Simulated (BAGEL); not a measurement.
# doublet [SiHBrF2]+ at 3 levels

We compute a comparison of 3 runs (UHF/STO-3G, ROHF/6-31G*, ROHF/def2-SVPD) of doublet [SiHBrF2]+. 

The calculation is run with BAGEL 1.2.2.

## 1. The molecule

[SiHBrF2]+ has 5 atoms, charge +1, and is taken as a doublet. As SMILES of the parent species, `F[SiH](F)Br`. The coordinates come from a PBE0-D4/def2-TZVP relaxation. That shape belongs to the parent species and isn't relaxed for this state.

Bond lengths: F1–Si2 1.578 Å, Si2–F3 1.578 Å, Si2–Br4 2.183 Å, Si2–H5 1.466 Å. Angles: F1–Si2–F3 107.6°, F1–Si2–Br4 109.1°, F3–Si2–Br4 109.1°, F1–Si2–H5 109.7°, F3–Si2–H5 109.7°, Br4–Si2–H5 111.6°.

## 2. A single-point energy at UHF/STO-3G (density fitting with qzvpp-jkfit) (run 1)

job.json

```json
{ "bagel" : [

{
  "title" : "molecule",
  "basis" : "sto-3g",
  "df_basis" : "qzvpp-jkfit",
  "angstrom" : true,
  "geometry" : [
    { "atom" : "F", "xyz" : [      -0.224900,      -0.396300,       1.531900 ] },
    { "atom" : "Si", "xyz" : [       0.124200,       0.002500,       0.045800 ] },
    { "atom" : "F", "xyz" : [       0.210200,       1.576700,      -0.017200 ] },
    { "atom" : "Br", "xyz" : [      -1.476800,      -0.678900,      -1.271900 ] },
    { "atom" : "H", "xyz" : [       1.417200,      -0.577700,      -0.330000 ] }
  ]
},

{
  "title" : "uhf",
  "charge" : 1,
  "nopen" : 1
},

{
  "title" : "print",
  "file" : "orbitals.molden",
  "orbitals" : true
}

]}
```

Launch:

```console
$ BAGEL_NUM_THREADS=1 BAGEL job.json > job.out
```

Output:

```text
* using 1 threads per process

  ===============================================================
  ===============================================================

  *** Geometry ***

  { "atom" : "F", "xyz" : [     -0.424999,     -0.748898,      2.894871 ] },
  { "atom" : "Si", "xyz" : [      0.234704,      0.004724,      0.086549 ] },
  { "atom" : "F", "xyz" : [      0.397220,      2.979531,     -0.032503 ] },
  { "atom" : "Br", "xyz" : [     -2.790748,     -1.282935,     -2.403543 ] },
  { "atom" : "H", "xyz" : [      2.678120,     -1.091695,     -0.623610 ] },

  Number of auxiliary basis functions:      566

  Since a DF basis is specified, we compute 2- and 3-index integrals:
    o Being stored without compression. Storage requirement is 0.007 GB

  Number of basis functions:       38
  Number of electrons      :       68

    * METHOD: MOLECULE                             0.28

  *** Open-shell HF ***

  === Nuclear Repulsion ===
   343.2334597798

      * DIIS with orbital gradients will be used.

  === UHF iteration (sto-3g) ===
      0      -3026.54436502          0.02927493           0.10
      1      -3026.68933800          0.00755939           0.09
      2      -3026.70388930          0.00307352           0.10
      3      -3026.70821597          0.00185189           0.10
      4      -3026.71198362          0.00086217           0.11
      5      -3026.71296018          0.00067334           0.10
      6      -3026.71369844          0.00041438           0.14
      7      -3026.71410696          0.00016913           0.10
      8      -3026.71415432          0.00003596           0.10
      9      -3026.71415970          0.00000853           0.10
     10      -3026.71416091          0.00000496           0.11
     11      -3026.71416158          0.00000261           0.10
     12      -3026.71416174          0.00000073           0.10
     13      -3026.71416175          0.00000038           0.10
     14      -3026.71416175          0.00000022           0.10
     15      -3026.71416175          0.00000009           0.09
     16      -3026.71416175          0.00000004           0.09
     17      -3026.71416175          0.00000002           0.09
     18      -3026.71416175          0.00000002           0.09
     19      -3026.71416175          0.00000002           0.10
     20      -3026.71416175          0.00000002           0.11
     21      -3026.71416175          0.00000002           0.10
     22      -3026.71416175          0.00000002           0.10
     23      -3026.71416175          0.00000002           0.10
     24      -3026.71416175          0.00000001           0.10
     25      -3026.71416175          0.00000001           0.10
    * SCF iteration converged.

    * S^2 (UHF) is 0.7517

    * Permanent dipole moment:
           (   -0.104730,     0.578819,     0.707702) a.u.

    * METHOD: UHF                                  2.89

    * METHOD: PRINT                                0.00

  ===============================================================
```

Wall time 3.3 s (1 thread of Arm Neoverse V1, shared host); peak memory 0.085 GiB.

## 3. A single-point energy at ROHF/6-31G(d) (density fitting with qzvpp-jkfit, spherical functions) (run 2)

hf.json

```json
{ "bagel" : [

{
  "title" : "molecule",
  "basis" : "6-31gs.json",
  "df_basis" : "qzvpp-jkfit",
  "angstrom" : true,
  "geometry" : [
    { "atom" : "F", "xyz" : [   -0.224900,   -0.396300,    1.531900 ] },
    { "atom" : "Si", "xyz" : [    0.124200,    0.002500,    0.045800 ] },
    { "atom" : "F", "xyz" : [    0.210200,    1.576700,   -0.017200 ] },
    { "atom" : "Br", "xyz" : [   -1.476800,   -0.678900,   -1.271900 ] },
    { "atom" : "H", "xyz" : [    1.417200,   -0.577700,   -0.330000 ] }
  ]
},
{ "title" : "rohf", "charge" : 1, "nopen" : 1 },
{ "title" : "print", "file" : "orbitals.molden", "orbitals" : true }

]}
```

The basis set 6-31G* is read from a file made from the Basis Set Exchange's data (not shown).

Launch:

```console
$ BAGEL_NUM_THREADS=1 BAGEL hf.json > hf.out
```

Output:

```text
* using 1 threads per process

  ===============================================================
  ===============================================================

  *** Geometry ***

  { "atom" : "F", "xyz" : [     -0.424999,     -0.748898,      2.894871 ] },
  { "atom" : "Si", "xyz" : [      0.234704,      0.004724,      0.086549 ] },
  { "atom" : "F", "xyz" : [      0.397220,      2.979531,     -0.032503 ] },
  { "atom" : "Br", "xyz" : [     -2.790748,     -1.282935,     -2.403543 ] },
  { "atom" : "H", "xyz" : [      2.678120,     -1.091695,     -0.623610 ] },

  Number of auxiliary basis functions:      566

  Since a DF basis is specified, we compute 2- and 3-index integrals:
    o Being stored without compression. Storage requirement is 0.029 GB

  Number of basis functions:       80
  Number of electrons      :       68

    * METHOD: MOLECULE                             0.39

  *** Open-shell HF ***

  === Nuclear Repulsion ===
   343.2334597798

      * DIIS with orbital gradients will be used.

  === ROHF iteration (6-31gs.json) ===
      0      -3059.95878934          0.04365689           0.23
      1      -3060.12964225          0.02893276           0.22
      2      -3060.19628249          0.01811280           0.22
      3      -3060.23756920          0.00212192           0.22
      4      -3060.24337806          0.00128477           0.23
      5      -3060.24636364          0.00075797           0.24
      6      -3060.24748652          0.00052154           0.23
      7      -3060.24820563          0.00031353           0.23
      8      -3060.24849822          0.00013666           0.23
      9      -3060.24854628          0.00005217           0.22
     10      -3060.24855036          0.00002483           0.23
     11      -3060.24855110          0.00001187           0.23
     12      -3060.24855131          0.00000397           0.23
     13      -3060.24855143          0.00000136           0.23
     14      -3060.24855149          0.00000087           0.23
     15      -3060.24855150          0.00000062           0.24
     16      -3060.24855150          0.00000035           0.25
     17      -3060.24855150          0.00000016           0.23
     18      -3060.24855151          0.00000009           0.23
     19      -3060.24855151          0.00000004           0.22
     20      -3060.24855151          0.00000002           0.21
     21      -3060.24855151          0.00000002           0.22
     22      -3060.24855151          0.00000002           0.23
     23      -3060.24855151          0.00000002           0.22
     24      -3060.24855151          0.00000002           0.23
     25      -3060.24855151          0.00000002           0.24
     26      -3060.24855151          0.00000002           0.23
     27      -3060.24855151          0.00000002           0.23
     28      -3060.24855151          0.00000001           0.23
     29      -3060.24855151          0.00000001           0.26
     30      -3060.24855151          0.00000001           0.23
     31      -3060.24855151          0.00000001           0.28
    * SCF iteration converged.

    * S^2 (ROHF) is 0.7500

    * Permanent dipole moment:
           (    0.263040,     0.896233,     1.215302) a.u.

    * METHOD: ROHF                                 7.72

    * METHOD: PRINT                                0.02

  ===============================================================
```

It took 8.4 s on 1 thread of Arm Neoverse V1, shared host; peak memory 0.14 GiB.

## 4. A single-point energy at ROHF/def2-SVPD (density fitting with qzvpp-jkfit) (run 3)

job.json

```json
{ "bagel": [

{
  "title": "molecule",
  "basis": "def2-svpd.json",
  "df_basis": "qzvpp-jkfit",
  "angstrom": true,
  "geometry": [
    { "atom": "F", "xyz": [   -0.224900,   -0.396300,    1.531900 ] },
    { "atom": "Si", "xyz": [    0.124200,    0.002500,    0.045800 ] },
    { "atom": "F", "xyz": [    0.210200,    1.576700,   -0.017200 ] },
    { "atom": "Br", "xyz": [   -1.476800,   -0.678900,   -1.271900 ] },
    { "atom": "H", "xyz": [    1.417200,   -0.577700,   -0.330000 ] }
  ]
},
{
  "title": "rohf",
  "charge": 1,
  "nopen": 1
},
{
  "title": "print",
  "file": "orbitals.molden",
  "orbitals": true
}

]}
```

The basis set def2-SVPD is read from a file made from the Basis Set Exchange's data (not shown).

Launch:

```console
$ BAGEL_NUM_THREADS=1 BAGEL job.json > job.out
```

Output:

```text
* using 1 threads per process

  ===============================================================
  ===============================================================

  *** Geometry ***

  { "atom" : "F", "xyz" : [     -0.424999,     -0.748898,      2.894871 ] },
  { "atom" : "Si", "xyz" : [      0.234704,      0.004724,      0.086549 ] },
  { "atom" : "F", "xyz" : [      0.397220,      2.979531,     -0.032503 ] },
  { "atom" : "Br", "xyz" : [     -2.790748,     -1.282935,     -2.403543 ] },
  { "atom" : "H", "xyz" : [      2.678120,     -1.091695,     -0.623610 ] },

  Number of auxiliary basis functions:      566

  Since a DF basis is specified, we compute 2- and 3-index integrals:
    o Being stored without compression. Storage requirement is 0.064 GB

  Number of basis functions:      119
  Number of electrons      :       68

    * METHOD: MOLECULE                             0.42

  *** Open-shell HF ***

  === Nuclear Repulsion ===
   343.2334597798

      * DIIS with orbital gradients will be used.

  === ROHF iteration (def2-svpd.json) ===
      0      -3059.58928271          0.04320970           0.36
      1      -3059.81591767          0.03350328           0.35
      2      -3059.92826194          0.02037949           0.36
      3      -3060.00759887          0.00204322           0.35
      4      -3060.01445192          0.00125457           0.35
      5      -3060.01834734          0.00075819           0.40
      6      -3060.01995402          0.00050669           0.37
      7      -3060.02082971          0.00032288           0.36
      8      -3060.02130187          0.00012797           0.36
      9      -3060.02136403          0.00005640           0.37
     10      -3060.02136914          0.00002963           0.36
     11      -3060.02137108          0.00001442           0.35
     12      -3060.02137131          0.00000510           0.36
     13      -3060.02137151          0.00000196           0.35
     14      -3060.02137158          0.00000123           0.35
     15      -3060.02137161          0.00000075           0.35
     16      -3060.02137161          0.00000035           0.36
     17      -3060.02137162          0.00000015           0.37
     18      -3060.02137163          0.00000008           0.36
     19      -3060.02137163          0.00000004           0.36
     20      -3060.02137163          0.00000002           0.37
     21      -3060.02137163          0.00000002           0.36
     22      -3060.02137163          0.00000002           0.38
     23      -3060.02137163          0.00000002           0.36
     24      -3060.02137163          0.00000002           0.37
     25      -3060.02137163          0.00000002           0.40
     26      -3060.02137163          0.00000002           0.37
     27      -3060.02137163          0.00000001           0.36
     28      -3060.02137163          0.00000001           0.37
     29      -3060.02137163          0.00000001           0.36
     30      -3060.02137163          0.00000001           0.37
    * SCF iteration converged.

    * S^2 (ROHF) is 0.7500

    * Permanent dipole moment:
           (    0.281972,     0.907336,     1.234772) a.u.

    * METHOD: ROHF                                11.69

    * METHOD: PRINT                                0.03

  ===============================================================
```

Wall time 12 s (1 thread of Arm Neoverse V1, shared host); peak memory 0.2 GiB.

## 5. The series

```tsv
run	level	energy (Eh)	⟨S²⟩	wall time
1	UHF/STO-3G (density fitting with qzvpp-jkfit)	-3026.714162	0.752	3.3 s
2	ROHF/6-31G* (density fitting with qzvpp-jkfit, spherical functions)	-3060.248552	0.750	8.4 s
3	ROHF/def2-SVPD (density fitting with qzvpp-jkfit)	-3060.021372	0.750	12 s
```

## 6. Outcome

| quantity | value |
| --- | --- |
| run 3: total energy | -3060.02137 Eh |
| run 3: ⟨S²⟩ | 0.750 |

In words: In run 1 the basis is minimal, so the values are rough. All runs together took 24 s, the longest 12 s.
